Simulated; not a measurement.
# SbAsAu: a trial structure relaxed, part 2 of 3

The task: take a trial cell of SbAsAu to zero force and stress.

DFT PBE, scalar-relativistic, plane waves, PAW.

**3. A loose first relaxation**

input.yaml reads:

```yaml
crystal:
  lattice:
    - [6.06677, 0.0, 0.0]
    - [-3.033385, 5.253977, 0.0]
    - [0.0, 0.0, 14.0]
  atoms:
    - { symbol: Sb, position: [0.0, 0.0, 0.5] }
    - { symbol: As, position: [0.33333333, 0.66666667, 0.5] }
    - { symbol: Au, position: [0.66666667, 0.33333333, 0.5] }
  periodic: [true, true, false]
basis:
  ecutwfc: 420
kpoints:
  mp_grid: { grid: [3, 3, 1] }
hamiltonian:
  xc: pbe
scf:
  occupations: { method: gaussian, width: 0.1 }
  lower_state_search: "off"
output:
  forces: true
  stress: true
  eigenvalues: true
relax:
  adjacent_minimum: "off"
  f_tol: 0.04
  max_steps: 70
  cell: { stress_2d_tol: 0.16 }
```

On the command line:

```
dft run input.yaml --threads 1 --pin off --max-ram 2048MiB --backend cpu --events-out ev --progress --plain --runs-dir out
```

Standard output:

```text
Warning: crystal.periodic: the lattice vector that does not repeat stood 0.000° off the slab's normal, 14.000 Å along it as the deck builds it. The run solves the slab on a vector along the normal, 23.800 Å long, with every atom where it was (on the deck's vector they left 14.00 Å outside them, and the widest stretch free of ions among them is 0.00 Å). A fractional position that the run reports is one of the run's cell, which starts as this one, and not of the deck's: it goes into a deck with that cell's vectors. The slab on that cell runs as it stands in a deck that lists each atom with its symbol and moment, types crystal.periodic and leaves out crystal.checkpoint, crystal.saddle_side, crystal.structure_sha256, crystal.space_group, crystal.setting, crystal.reduce_to_primitive, crystal.supercell, crystal.defects and each atom's wyckoff. Where those keys changed the vectors of the plane, lay the indices of each lattice_plane and lattice_line anew on these rows. Along the normal they count this vector already. An outside_sphere can name other atoms there (type this run's as sites). In the order of the run's atom list the slab is: crystal.lattice: [[6.06677, 0.0, 0.0], [-3.033385, 5.253977, 0.0], [0.0, -0.0, 23.8]]; position: [0.0, 0.0, 0.2941176470588235]; position: [0.33333333, 0.66666667, 0.2941176470588235]; position: [0.6666666700000001, 0.33333333, 0.2941176470588235];
Warning: RAYON_NUM_THREADS=1 ignored (pool sized by the plan → 1); use --threads N
crystal.periodic: the lattice vector that does not repeat stood 0.000° off the slab's normal, 14.000 Å along it as the deck builds it. The run solves the slab on a vector along the normal, 23.800 Å long, with every atom where it was (on the deck's vector they left 14.00 Å outside them, and the widest stretch free of ions among them is 0.00 Å). A fractional position that the run reports is one of the run's cell, which starts as this one, and not of the deck's: it goes into a deck with that cell's vectors. The slab on that cell runs as it stands in a deck that lists each atom with its symbol and moment, types crystal.periodic and leaves out crystal.checkpoint, crystal.saddle_side, crystal.structure_sha256, crystal.space_group, crystal.setting, crystal.reduce_to_primitive, crystal.supercell, crystal.defects and each atom's wyckoff. Where those keys changed the vectors of the plane, lay the indices of each lattice_plane and lattice_line anew on these rows. Along the normal they count this vector already. An outside_sphere can name other atoms there (type this run's as sites). In the order of the run's atom list the slab is: crystal.lattice: [[6.06677, 0.0, 0.0], [-3.033385, 5.253977, 0.0], [0.0, -0.0, 23.8]]; position: [0.0, 0.0, 0.2941176470588235]; position: [0.33333333, 0.66666667, 0.2941176470588235]; position: [0.6666666700000001, 0.33333333, 0.2941176470588235];
Engine: dft, aarch64-unknown-linux-gnu
Pseudopotentials: kind: paw
Pseudopotential: Sb, paw, valence charge 15, recommended cutoff 420 eV (normal), Sb.paw
Pseudopotential: As, paw, valence charge 15, recommended cutoff 420 eV (normal), As.paw
Pseudopotential: Au, paw, valence charge 19, recommended cutoff 420 eV (normal), Au.paw
Functional definition: PBE
  parameter kappa = 0.804
  parameter beta = 0.06672455060314922
  exchange = pbe_x(kappa = kappa, mu = beta*pi^2/3)
  correlation = pbe_c(beta = beta)
Crystal: 3 atoms, lattice volume = 758.617 Å³
Basis set: ecut = 420 eV, 14809 PW (Γ), exchange–correlation on 90×90×320 points (8 copies of the dense FFT grid, shifted against one another)
Bands: 30, of which v1, the nominal top of the filled ones, is band 25 counted from 1 (24 counted from 0)
Symmetry: 12 space group operations
Space group: P-6m2 (ITA 187), of the structure as read, at distance tolerance 9.1e-5 Å
k-points: 3 of 9 (time reversal used)
Non-local potential: Sb, projectors of the file, l = 0: 2, l = 1: 2, l = 2: 2, l = 3: 2
Non-local potential: As, projectors of the file, l = 0: 2, l = 1: 2, l = 2: 3, l = 3: 1
Non-local potential: Au, projectors of the file, l = 0: 3, l = 1: 2, l = 2: 2, l = 3: 1
PAW form: soft (Blöchl's): semilocal exchange-correlation on the pseudo side does not see the compensation charge
PAW one-centre angular grid: Sb, 590 points (default); XC on 64 Gauss nodes
PAW one-centre angular grid: As, 590 points (default); XC on 64 Gauss nodes
PAW one-centre angular grid: Au, 590 points (default); XC on 64 Gauss nodes
Initial density: superposition of atomic densities (neutral atoms: chi_scale 0, normalization atom), corrected by the library's trained network
Initial wavefunctions: pseudopotential atomic-orbital guess
Functional: x = pbe(κ = 0.804, μ = 0.2195149727645171), c = pbe(β = 0.06672455060314922)
SCF iter   1: F=—  HF=-24485.036029 eV  |F-HF|=—  |Δ(HF+E_count)|=         —  Δρ=1.76e-3  dr2=4.07e-2  ethr=1.77e-3  ⟨swp⟩=10.0  Hψ=469  notcnv=0
preconditioner: auto → LDOS  [insulator: Δε(μ)=0.167 eV  Ē_g=5.628 eV  σ=0.100 eV  W_gap=0.69  n_scr=66 (ndim 8)  ℏωp=6.2 eV  f_vac=0.801  D(μ)=5.05/eV (n_scr^D=8)  ε∞_Penn≈2.2  β→1.0]
SCF iter   2: F=—  HF=-24485.029937 eV  |F-HF|=—  |Δ(HF+E_count)|=   6.09e-3  Δρ=1.67e-3  dr2=4.85e-2  ethr=8.30e-5  ⟨swp⟩=3.0  Hψ=204  notcnv=0
SCF iter   3: F=—  HF=-24485.027331 eV  |F-HF|=—  |Δ(HF+E_count)|=   2.61e-3  Δρ=3.71e-4  dr2=3.04e-3  ethr=8.30e-5  ⟨swp⟩=1.7  Hψ=107  notcnv=0
SCF iter   4: F=—  HF=-24485.027083 eV  |F-HF|=—  |Δ(HF+E_count)|=   2.47e-4  Δρ=1.60e-4  dr2=4.89e-4  ethr=6.21e-6  ⟨swp⟩=2.7  Hψ=123  notcnv=0
SCF iter   5: F=—  HF=-24485.027051 eV  |F-HF|=—  |Δ(HF+E_count)|=   3.19e-5  Δρ=6.80e-5  dr2=7.65e-5  ethr=9.97e-7  ⟨swp⟩=2.7  Hψ=136  notcnv=0
SCF iter   6: F=—  HF=-24485.027040 eV  |F-HF|=—  |Δ(HF+E_count)|=   1.14e-5  Δρ=1.27e-5  dr2=2.54e-6  ethr=1.56e-7  ⟨swp⟩=3.0  Hψ=133  notcnv=0
SCF iter   7: F=—  HF=-24485.027043 eV  |F-HF|=—  |Δ(HF+E_count)|=   3.00e-6  Δρ=5.54e-6  dr2=3.42e-7  ethr=5.17e-9  ⟨swp⟩=2.7  Hψ=159  notcnv=0
SCF iter   8: F=—  HF=-24485.027043 eV  |F-HF|=—  |Δ(HF+E_count)|=   2.45e-7  Δρ=2.94e-6  dr2=1.05e-7  ethr=2.04e-10  ⟨swp⟩=13.7  Hψ=531  notcnv=0
SCF iter   9: F=-24485.027043 eV  HF=-24485.027043 eV  |F-HF|=2.88e-8  |Δ(HF+E_count)|=   2.13e-8  Δρ=5.89e-7  dr2=4.43e-9  ethr=2.04e-10  ⟨swp⟩=6.0  Hψ=348  notcnv=0
SCF 1 converged in 9 iterations: F = -24485.027043 eV  dr2 = 4.43e-9
relax step   1: F+E_penalty+E_count = -24485.02704329 eV  Δ(F+E_penalty+E_count) = +0.000e0 eV  max|allowed force component| = 1.330e-16 eV/Å  Δτ_max = 0.0000 Å  P = -4.836 N/m  Ω = 758.617 Å³  fix = [c, alpha, beta]  reactions: c -0.000 N/m  (9 SCF iters, dr2 threshold 1.00e-7 eV, accepted)
Crystal: 3 atoms, lattice volume = 684.755 Å³
Basis set: ecut = 420 eV, 13399 PW (Γ), exchange–correlation on 90×90×320 points (8 copies of the dense FFT grid, shifted against one another)
Initial density: handed on by an earlier stage of this run
Initial wavefunctions: those handed on with the density
iter 1 solved again at ethr=1.44e-4 eV; its pass at ethr=3.10e-3 eV (dr2=7.03e-2 eV) is discarded
SCF iter   1: F=—  HF=-24485.994843 eV  |F-HF|=—  |Δ(HF+E_count)|=         —  Δρ=2.12e-3  dr2=7.05e-2  ethr=1.44e-4  ⟨swp⟩=2.3  Hψ=591  notcnv=0
preconditioner: auto → LDOS  [insulator: Δε(μ)=0.237 eV  Ē_g=5.991 eV  σ=0.100 eV  W_gap=0.80  n_scr=66 (ndim 8)  ℏωp=6.5 eV  f_vac=0.799  D(μ)=3.15/eV (n_scr^D=6)  ε∞_Penn≈2.2  β→1.0]
SCF iter   2: F=—  HF=-24485.981422 eV  |F-HF|=—  |Δ(HF+E_count)|=   1.34e-2  Δρ=9.11e-4  dr2=8.66e-3  ethr=1.44e-4  ⟨swp⟩=2.3  Hψ=132  notcnv=0
SCF iter   3: F=—  HF=-24485.980833 eV  |F-HF|=—  |Δ(HF+E_count)|=   5.89e-4  Δρ=5.00e-4  dr2=2.50e-3  ethr=1.77e-5  ⟨swp⟩=2.7  Hψ=214  notcnv=0
SCF iter   4: F=—  HF=-24485.980412 eV  |F-HF|=—  |Δ(HF+E_count)|=   4.21e-4  Δρ=1.41e-4  dr2=3.40e-4  ethr=5.10e-6  ⟨swp⟩=2.7  Hψ=118  notcnv=0
SCF iter   5: F=—  HF=-24485.980359 eV  |F-HF|=—  |Δ(HF+E_count)|=   5.28e-5  Δρ=3.47e-5  dr2=1.78e-5  ethr=6.95e-7  ⟨swp⟩=2.3  Hψ=126  notcnv=0
SCF iter   6: F=—  HF=-24485.980364 eV  |F-HF|=—  |Δ(HF+E_count)|=   5.28e-6  Δρ=8.53e-6  dr2=1.12e-6  ethr=3.63e-8  ⟨swp⟩=2.3  Hψ=134  notcnv=0
SCF iter   7: F=-24485.980364 eV  HF=-24485.980364 eV  |F-HF|=3.35e-8  |Δ(HF+E_count)|=   1.85e-7  Δρ=2.00e-6  dr2=3.18e-8  ethr=6.12e-10  ⟨swp⟩=13.0  Hψ=547  notcnv=0
SCF 2 converged in 7 iterations: F = -24485.980364 eV  dr2 = 3.18e-8
relax step   2: F+E_penalty+E_count = -24485.98036449 eV  Δ(F+E_penalty+E_count) = -9.533e-1 eV  max|allowed force component| = 3.683e-16 eV/Å  Δτ_max = 0.0000 Å  P = -4.897 N/m  Ω = 684.755 Å³  energy of the carried Pulay correction = +1.539e-3 eV  fix = [c, alpha, beta]  reactions: c -0.000 N/m  (7 SCF iters, dr2 threshold 3.00e-7 eV, accepted)
Crystal: 3 atoms, lattice volume = 616.286 Å³
Basis set: ecut = 420 eV, 11977 PW (Γ), exchange–correlation on 90×90×320 points (8 copies of the dense FFT grid, shifted against one another)
iter 1 solved again at ethr=1.34e-4 eV; its pass at ethr=3.10e-3 eV (dr2=6.58e-2 eV) is discarded
SCF iter   1: F=—  HF=-24486.833865 eV  |F-HF|=—  |Δ(HF+E_count)|=         —  Δρ=2.48e-3  dr2=6.61e-2  ethr=1.34e-4  ⟨swp⟩=2.3  Hψ=611  notcnv=0
preconditioner: auto → LDOS  [metal: Δε(μ)=0.069 eV  Ē_g=6.490 eV  σ=0.100 eV  W_gap=0.37  n_scr=66 (ndim 8)  ℏωp=6.9 eV  f_vac=0.798  D(μ)=6.53/eV (n_scr^D=28)  β→1.0]
SCF iter   2: F=—  HF=-24486.821247 eV  |F-HF|=—  |Δ(HF+E_count)|=   1.26e-2  Δρ=1.33e-3  dr2=1.03e-2  ethr=1.34e-4  ⟨swp⟩=2.7  Hψ=139  notcnv=0
SCF iter   3: F=—  HF=-24486.821175 eV  |F-HF|=—  |Δ(HF+E_count)|=   7.12e-5  Δρ=8.07e-4  dr2=7.21e-3  ethr=2.10e-5  ⟨swp⟩=3.0  Hψ=199  notcnv=0
SCF iter   4: F=—  HF=-24486.820110 eV  |F-HF|=—  |Δ(HF+E_count)|=   1.06e-3  Δρ=3.07e-4  dr2=1.44e-3  ethr=1.47e-5  ⟨swp⟩=2.3  Hψ=116  notcnv=0
SCF iter   5: F=—  HF=-24486.819843 eV  |F-HF|=—  |Δ(HF+E_count)|=   2.67e-4  Δρ=1.08e-4  dr2=1.25e-4  ethr=2.95e-6  ⟨swp⟩=2.7  Hψ=150  notcnv=0
SCF iter   6: F=—  HF=-24486.819860 eV  |F-HF|=—  |Δ(HF+E_count)|=   1.64e-5  Δρ=2.94e-5  dr2=8.01e-6  ethr=2.55e-7  ⟨swp⟩=3.0  Hψ=171  notcnv=0
SCF iter   7: F=—  HF=-24486.819860 eV  |F-HF|=—  |Δ(HF+E_count)|=   5.63e-8  Δρ=7.82e-6  dr2=4.54e-7  ethr=1.63e-8  ⟨swp⟩=3.0  Hψ=190  notcnv=0
SCF iter   8: F=-24486.819861 eV  HF=-24486.819861 eV  |F-HF|=9.11e-8  |Δ(HF+E_count)|=   6.42e-7  Δρ=3.02e-6  dr2=6.19e-8  ethr=6.12e-10  ⟨swp⟩=12.0  Hψ=459  notcnv=0
SCF 3 converged in 8 iterations: F = -24486.819861 eV  dr2 = 6.19e-8
relax step   3: F+E_penalty+E_count = -24486.81986059 eV  Δ(F+E_penalty+E_count) = -8.395e-1 eV  max|allowed force component| = 4.250e-16 eV/Å  Δτ_max = 0.0000 Å  P = -4.423 N/m  Ω = 616.286 Å³  energy of the carried Pulay correction = +3.113e-3 eV  fix = [c, alpha, beta]  reactions: c -0.000 N/m  (8 SCF iters, dr2 threshold 3.00e-7 eV, accepted)
[... 13 lines left out ...]
relax step   4: F+E_penalty+E_count = -24487.51543700 eV  Δ(F+E_penalty+E_count) = -6.956e-1 eV  max|allowed force component| = 3.667e-16 eV/Å  Δτ_max = 0.0000 Å  P = -3.141 N/m  Ω = 551.423 Å³  energy of the carried Pulay correction = +4.758e-3 eV  fix = [c, alpha, beta]  reactions: c -0.000 N/m  (8 SCF iters, dr2 threshold 3.00e-7 eV, accepted)
[... 16 lines left out ...]
relax step   5: F+E_penalty+E_count = -24487.78522892 eV  Δ(F+E_penalty+E_count) = -2.698e-1 eV  max|allowed force component| = 5.046e-16 eV/Å  Δτ_max = 0.0000 Å  P = +0.340 N/m  Ω = 490.165 Å³  energy of the carried Pulay correction = +6.467e-3 eV  fix = [c, alpha, beta]  reactions: c +0.000 N/m  (11 SCF iters, dr2 threshold 3.00e-7 eV, accepted)
[... 12 lines left out ...]
relax step   6: F+E_penalty+E_count = -24487.78650015 eV  Δ(F+E_penalty+E_count) = -1.271e-3 eV  max|allowed force component| = 3.747e-16 eV/Å  Δτ_max = 0.0000 Å  P = -0.136 N/m  Ω = 495.681 Å³  energy of the carried Pulay correction = +6.307e-3 eV  fix = [c, alpha, beta]  reactions: c -0.000 N/m  (7 SCF iters, dr2 threshold 2.88e-7 eV, accepted)
Basis set: ecut = 420 eV, 9709 PW (Γ), exchange–correlation on 72×72×320 points (8 copies of the dense FFT grid, shifted against one another)
Initial wavefunctions: pseudopotential atomic-orbital guess (no wavefunctions were taken with the density)
iter 1 solved again at ethr=5.81e-7 eV; its pass at ethr=3.10e-3 eV (dr2=2.85e-4 eV) is discarded
SCF iter   1: F=—  HF=-24487.783078 eV  |F-HF|=—  |Δ(HF+E_count)|=         —  Δρ=1.27e-4  dr2=1.08e-5  ethr=5.81e-7  ⟨swp⟩=6.7  Hψ=955  notcnv=0
preconditioner: auto → LDOS  [metal: Δε(μ)=0.057 eV  Ē_g=8.027 eV  σ=0.100 eV  W_gap=0.31  n_scr=68 (ndim 8)  ℏωp=7.6 eV  f_vac=0.801  D(μ)=7.92/eV (n_scr^D=54)  β→1.0]
SCF iter   2: F=—  HF=-24487.783096 eV  |F-HF|=—  |Δ(HF+E_count)|=   1.81e-5  Δρ=2.26e-5  dr2=2.32e-6  ethr=2.21e-8  ⟨swp⟩=3.0  Hψ=196  notcnv=0
SCF iter   3: F=—  HF=-24487.783028 eV  |F-HF|=—  |Δ(HF+E_count)|=   6.82e-5  Δρ=9.22e-6  dr2=4.23e-7  ethr=4.73e-9  ⟨swp⟩=3.0  Hψ=203  notcnv=0
SCF iter   4: F=—  HF=-24487.783028 eV  |F-HF|=—  |Δ(HF+E_count)|=   1.50e-7  Δρ=4.07e-6  dr2=1.70e-7  ethr=8.64e-10  ⟨swp⟩=3.0  Hψ=185  notcnv=0
SCF iter   5: F=—  HF=-24487.783028 eV  |F-HF|=—  |Δ(HF+E_count)|=   8.65e-8  Δρ=2.85e-6  dr2=9.32e-8  ethr=3.47e-10  ⟨swp⟩=2.7  Hψ=154  notcnv=0
SCF iter   6: F=—  HF=-24487.783028 eV  |F-HF|=—  |Δ(HF+E_count)|=   1.00e-8  Δρ=2.01e-6  dr2=4.36e-8  ethr=1.90e-10  ⟨swp⟩=3.0  Hψ=138  notcnv=0
SCF iter   7: F=—  HF=-24487.783028 eV  |F-HF|=—  |Δ(HF+E_count)|=   1.96e-8  Δρ=9.22e-7  dr2=1.09e-8  ethr=8.89e-11  ⟨swp⟩=3.0  Hψ=153  notcnv=0
SCF iter   8: F=—  HF=-24487.783028 eV  |F-HF|=—  |Δ(HF+E_count)|=   2.18e-8  Δρ=3.54e-7  dr2=1.20e-9  ethr=2.22e-11  ⟨swp⟩=2.3  Hψ=127  notcnv=0
SCF iter   9: F=-24487.783028 eV  HF=-24487.783028 eV  |F-HF|=8.29e-10  |Δ(HF+E_count)|=   6.57e-9  Δρ=1.07e-7  dr2=9.04e-11  ethr=1.00e-12  ⟨swp⟩=13.3  Hψ=656  notcnv=0
SCF 7 converged in 9 iterations: F = -24487.783028 eV  dr2 = 9.04e-11
relax step   7: F+E_penalty+E_count = -24487.78302770 eV  Δ(F+E_penalty+E_count) = +3.472e-3 eV  max|allowed force component| = 3.747e-16 eV/Å  Δτ_max = 0.0000 Å  P = -0.142 N/m  Ω = 495.681 Å³  fix = [c, alpha, beta]  reactions: c -0.000 N/m  stress off target by 1.42e-1 N/m on what of the cell is left free  SCF on the basis re-selected at this cell (its energy is not comparable with the rows above)  (9 SCF iters)
basis re-selected at this cell: Δ(F+E_penalty+E_count) = +3.472e-3 eV, ΔP = -0.006 N/m vs the last step (what re-selecting the basis moved, of the pressure what is left beyond the Pulay correction that the steps carried, after the strain that the cell walked since its last selection, with what the two solves' SCF thresholds leave and, on support functions, any second-order correction that the steps lacked; it is no measure of the basis error at this ecutwfc). The dense FFT grid was sized anew with the basis: this SCF ran on 36×36×160 points, the steps before it on 45×45×160, so part of this shift can come from that change (see relax.cell in the input reference). This SCF's stress stands 1.42e-1 N/m from its target on what of the cell is left free (relax.cell.stress_2d_tol is 1.60e-1 N/m) and its largest allowed force component is 3.75e-16 eV/Å (relax.f_tol is 4.00e-2 eV/Å): within both
SCF converged after 9 iterations
Free energy (F): -24487.783028 eV
Harris-Foulkes:  -24487.783028 eV  (|F-HF|=8.29e-10)
Internal energy: -24487.743447 eV  (E = F + TS)
E sigma→0 (E₀):  -24487.763237 eV
Entropy (-TS):   -0.039581 eV (-13.194 meV/atom)
Fermi energy:    -4.542482 eV
--- Per-component energies (eV) ---
  E_band       = -1553.808094
  E_kinetic    = 912.513047
  E_local      = -60877.222114  (includes V_loc(G=0)·N_el)
  E_nonlocal   = -233.989667
  E_hartree    = 29858.622686
  E_xc         = -443.288858
  E_vxc        = -447.335433  (∫ρ·V_xc dr)
  E_paw        = -16117.686865  (= ΣΔE_a)
  E_vpaw       = -625.020227  (= ΣTr[D̂ρ^β])
  E_aug_tail   = 0.001424  (compensation charges beyond the density's cutoff)
  E_ewald      = 22413.306900
  E_smearing   = -0.039581  (= −TS)
  E_closure    = -0.000000  (closes the sum)
  Σ components = -24487.783028   (vs F -24487.783028, Δ=0.00e0)
--- Forces (eV/Å), atoms counted from 1 ---
  atom   1  Sb     0.00000000     0.00000000    -0.00000000
  atom   2  As     0.00000000    -0.00000000     0.00000000
  atom   3  Au     0.00000000    -0.00000000     0.00000000
  max |Σ_I F_I| component: 4.30e-16 eV/Å
--- 2D stress c σ (N/m, compression-positive) ---
       -0.142244      -0.000000      -0.000000
       -0.000000      -0.142244      -0.000000
       -0.000000      -0.000000      -0.000000
  P = ½ c Tr σ = -0.1422 N/m
--- Band table (eV) ---
  k-point 0: bands = ["-110.5798", "-62.1675", "-62.1675", "-61.7728", "-41.2453", "-41.2453", "-41.0866", "-41.0866", "-41.0415", "-34.3558", "-34.3558", "-34.2127", "-34.2127", "-34.1919", "-17.6631", "-11.8778", "-11.1348", "-11.1348", "-8.9511", "-8.9511", "-8.6157", "-7.8138", "-5.8911", "-5.8911", "-5.2787", "-5.2787", "-4.5647", "-3.1643", "-1.0534", "-0.3704"]
  k-point 1: bands = ["-110.5798", "-62.1676", "-62.1675", "-61.7728", "-41.2456", "-41.2454", "-41.0866", "-41.0866", "-41.0414", "-34.3574", "-34.3553", "-34.2129", "-34.2128", "-34.1904", "-16.8763", "-14.2320", "-10.5141", "-9.8700", "-9.3104", "-8.9717", "-8.6384", "-8.5921", "-8.0544", "-6.5367", "-4.5078", "-4.1673", "-1.6555", "-0.6451 (-0.6451°)", "-0.3569", "0.3903"]
  k-point 2: bands = ["-110.5798", "-62.1676", "-62.1675", "-61.7728", "-41.2457", "-41.2455", "-41.0866", "-41.0866", "-41.0413", "-34.3575", "-34.3558", "-34.2131", "-34.2127", "-34.1896", "-16.1620", "-14.8963", "-11.8237", "-9.6688", "-9.6275", "-9.2125", "-9.1917", "-8.3933", "-5.5419", "-5.1200", "-4.3455", "-4.2530", "-3.4767", "-2.1462", "0.0484", "1.1968"]
  ° read free of the cell's end (the report's vacuum.weakly_bound_levels)
--- Relaxed structure (6 steps of the walk, 6 accepted, 1 SCFs on fresh bases) ---
  F+E_penalty+E_count = -24487.78302770 eV   max|allowed force component| = 3.747e-16 eV/Å   (the final SCF, on the basis selected at the relaxed cell)
  cell:  # Å, volume = 495.6808 Å³
    - [4.903963837196227, 0.0, -5.345428165922999e-81]
    - [-2.4519819185981135, 4.246957262252147, -1.5602185114874192e-81]
    - [-2.097016857560634e-80, -1.917476919550798e-80, 23.8]
  atoms:
    - { symbol: Sb, position: [-1.935531789749918e-33, -4.040373217253638e-33, 0.29411764705882354] }
    - { symbol: As, position: [0.3333333333333334, 0.6666666666666667, 0.29411764705882354] }
    - { symbol: Au, position: [0.6666666666666667, 0.33333333333333337, 0.29411764705882354] }
```

Run time: 55 s. Hardware: 1 thread of Arm Neoverse V2, shared host; peak memory 0.74 GiB.

Relaxation path:

| step | energy from step 1 (eV/cell) | largest force component (eV/Å) | area (Å²) |
| --- | --- | --- | --- |
| 1 | 0.0000 | 0.0000 | 31.875 |
| 2 | -0.9533 | 0.0000 | 28.771 |
| 3 | -1.7928 | 0.0000 | 25.894 |
| 4 | -2.4884 | 0.0000 | 23.169 |
| 5 | -2.7582 | 0.0000 | 20.595 |
| 6 | -2.7595 | 0.0000 | 20.827 |
| 7 | -2.7560 | 0.0000 | 20.827 |

Step 1 is the start. The plane-wave basis is chosen anew at step 7, where the geometry repeats and the energy can jump. The program itself set the box along c to 23.8 Å, to cut off the images.

|  | before | after |
| --- | --- | --- |
| a (Å) | 6.067 | 4.904 |
| b (Å) | 6.067 | 4.904 |
| γ (°) | 120.0 | 120.0 |
| area (Å²/atom) | 10.62 | 6.94 |
| thickness between outermost nuclei (Å) | 0.00 | 0.00 |
| shortest distance (Å) | 3.503 | 2.831 |
| layer group | p-6m2 (No. 78) | p-6m2 (No. 78) |

**4. Another rough relaxation**

The end of the coarse run is the new start.

input.yaml reads:

```yaml
crystal:
  lattice:
    - [4.9039638372, 0.0, 0.0]
    - [-2.4519819186, 4.2469572623, 0.0]
    - [0.0, 0.0, 23.8]
  atoms:
    - { symbol: Sb, position: [0.0, 0.0, 0.2941176471] }
    - { symbol: As, position: [0.3333333333, 0.6666666667, 0.2941176471] }
    - { symbol: Au, position: [0.6666666667, 0.3333333333, 0.2941176471] }
  periodic: [true, true, false]
basis:
  ecutwfc: 420
kpoints:
  mp_grid: { grid: [6, 6, 1] }
hamiltonian:
  xc: pbe
scf:
  occupations: { method: gaussian, width: 0.1 }
  lower_state_search: "off"
output:
  forces: true
  stress: true
  eigenvalues: true
relax:
  adjacent_minimum: "off"
  f_tol: 0.04
  max_steps: 70
  cell: { stress_2d_tol: 0.16 }
```

On the command line:

```
dft run input.yaml --threads 1 --pin off --max-ram 2048MiB --backend cpu --events-out ev --progress --plain --runs-dir out
```

Standard output, shortened:

```text
Warning: RAYON_NUM_THREADS=1 ignored (pool sized by the plan → 1); use --threads N
[...]
[... 5 set-up lines as earlier in the session ...]
[...]
Crystal: 3 atoms, lattice volume = 495.681 Å³
[...]
  F+E_penalty+E_count = -24488.20953915 eV   max|allowed force component| = 4.765e-16 eV/Å   (the final SCF, on the basis selected at the relaxed cell)
  cell:  # Å, volume = 503.6811 Å³
    - [4.94338027583086, 0.0, 0.0]
    - [-2.47169013791543, 4.28109289943645, 0.0]
    - [0.0, 0.0, 23.8]
  atoms:
    - { symbol: Sb, position: [5.729668401801195e-34, 8.66659560865478e-34, 0.2941176471] }
    - { symbol: As, position: [0.3333333333333333, 0.6666666666666666, 0.2941176471] }
    - { symbol: Au, position: [0.6666666666666666, 0.3333333333333333, 0.2941176471] }
```

Wall time 34 s (1 thread of Arm Neoverse V2, shared host); peak memory 0.61 GiB.

The steps of the relaxation:

| step | energy from step 1 (eV/cell) | largest force component (eV/Å) | area (Å²) |
| --- | --- | --- | --- |
| 1 | 0.0000 | 0.0000 | 20.827 |
| 2 | -0.0057 | 0.0000 | 21.163 |
| 3 | -0.0060 | 0.0000 | 21.163 |

Step 1 is the start. The plane-wave basis is chosen anew at step 3, where the geometry repeats and the energy can jump.

|  | before | after |
| --- | --- | --- |
| a (Å) | 4.904 | 4.943 |
| b (Å) | 4.904 | 4.943 |
| γ (°) | 120.0 | 120.0 |
| area (Å²/atom) | 6.94 | 7.05 |
| thickness between outermost nuclei (Å) | 0.00 | 0.00 |
| shortest distance (Å) | 2.831 | 2.854 |
| layer group | p-6m2 (No. 78) | p-6m2 (No. 78) |

[end of part 2 of 3]
